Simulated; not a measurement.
# PdPt3: a trial structure relaxed, part 3 of 3

Aim: relax a trial structure of PdPt3 and see where it ends.

DFT PBE, scalar-relativistic, plane waves, PAW. Earlier steps stand in the parts before.

**6. Final relaxation**

The end of the coarse run is made exact in the group found at a tolerance of 0.06 Å and reduced to its primitive cell.

File input.yaml:

```yaml
crystal:
  lattice:
    - [5.3798571395, 0.0, 0.0]
    - [-2.6899285697, 4.6590929515, 0.0]
    - [0.0, 0.0, 2.6782250843]
  atoms:
    - { symbol: Pd, position: [0.0, 0.0, 0.0] }
    - { symbol: Pt, position: [0.5, 0.0, 0.0] }
    - { symbol: Pt, position: [0.0, 0.5, 0.0] }
    - { symbol: Pt, position: [0.5, 0.5, 0.0] }
basis:
  ecutwfc: 420
kpoints:
  mp_grid: { grid: [12, 12, 18] }
hamiltonian:
  xc: pbe
scf:
  occupations: { method: gaussian, width: 0.1 }
output:
  forces: true
  stress: true
  eigenvalues: true
relax:
  adjacent_minimum: "off"
  f_tol: 0.01
  max_steps: 80
  cell: { stress_tol: 0.05 }
```

Run with:

```bash
$ dft run input.yaml --threads 1 --pin off --max-ram 2560MiB --backend cpu --events-out ev --progress --plain --runs-dir out
```

What it wrote (excerpt; [...] marks lines left out):

```text
Warning: RAYON_NUM_THREADS=1 ignored (pool sized by the plan → 1); use --threads N
[...]
Pseudopotentials: kind: paw
Pseudopotential: Pd, paw, valence charge 18, recommended cutoff 420 eV (normal), Pd.paw
Pseudopotential: Pt, paw, valence charge 18, recommended cutoff 420 eV (normal), Pt.paw
Functional definition: PBE
[...]
Crystal: 4 atoms, lattice volume = 67.130 Å³
[...]
  cell:  # Å, volume = 67.0381 Å³
    - [5.379928310025856, -2.8867796930589783e-11, 0.0]
    - [-2.689964154987927, 4.659154587035909, 0.0]
    - [0.0, 0.0, 2.674472775781222]
  atoms:
    - { symbol: Pd, position: [1.3484348933942316e-36, 6.4589085675002975e-37, 0.0] }
    - { symbol: Pt, position: [0.5, -4.0389678347315804e-28, 0.0] }
    - { symbol: Pt, position: [0.0, 0.4999999999999999, 0.0] }
    - { symbol: Pt, position: [0.5, 0.49999999999999994, 0.0] }
```

Wall time 2 min (1 thread of Intel Xeon Platinum 8259CL at 2.50GHz (Skylake/Cascade Lake), shared host); peak memory 0.71 GiB.

The steps of the relaxation:

```
step  E - E(step 1) (eV/cell)  largest force component (eV/Å)  pressure (GPa)  volume (Å³)
   1                   0.0000                          0.0000           -0.24        67.13
   2                  -0.0001                          0.0000            0.34        66.91
   3                  -0.0002                          0.0000           -0.01        67.04
   4                  -0.0002                          0.0000           -0.01        67.04
```

Step 1 is the start. Step 4 repeats the geometry before it on a plane-wave basis chosen anew for that cell, so its energy need not be comparable with the rows above. Step 2 was tried and not accepted.

|  | before | after | change |
| --- | --- | --- | --- |
| a (Å) | 5.380 | 5.380 | 0.0 % |
| b (Å) | 5.380 | 5.380 | 0.0 % |
| c (Å) | 2.678 | 2.674 | -0.1 % |
| volume (Å³/atom) | 16.78 | 16.76 | -0.1 % |
| shortest distance (Å) | 2.678 | 2.674 | -0.1 % |
| space group (0.01 Å) | P6/mmm | P6/mmm | same |

The run keeps the 24 symmetry operations of the start, so it could not have lowered the symmetry.

**7. What came out**

This closing draws on all 3 parts. Changes of volume or cell count from the first structure of part 1.

| quantity | value |
| --- | --- |
| symmetry at the end (tolerance 0.05 Å) | space group P6/mmm (No. 191) |
| conventional cell | a = 5.380 Å, b = 5.380 Å, c = 2.674 Å, α = 90.00°, β = 90.00°, γ = 120.00° |
| volume | 16.76 Å³/atom |
| energy over the elements | +0.16 eV/atom |
| gap on the mesh | none (metal) |

In words: The space group P6/mmm (No. 191) is kept, and the volume per atom shrinks by 8.0 % from the first guess. With a positive formation energy it can't be a ground state. No finished test with a distortion of lower symmetry is shown, so the end may be a saddle point. The runs treat Pt without spin-orbit coupling. Other magnetic orders were not searched.
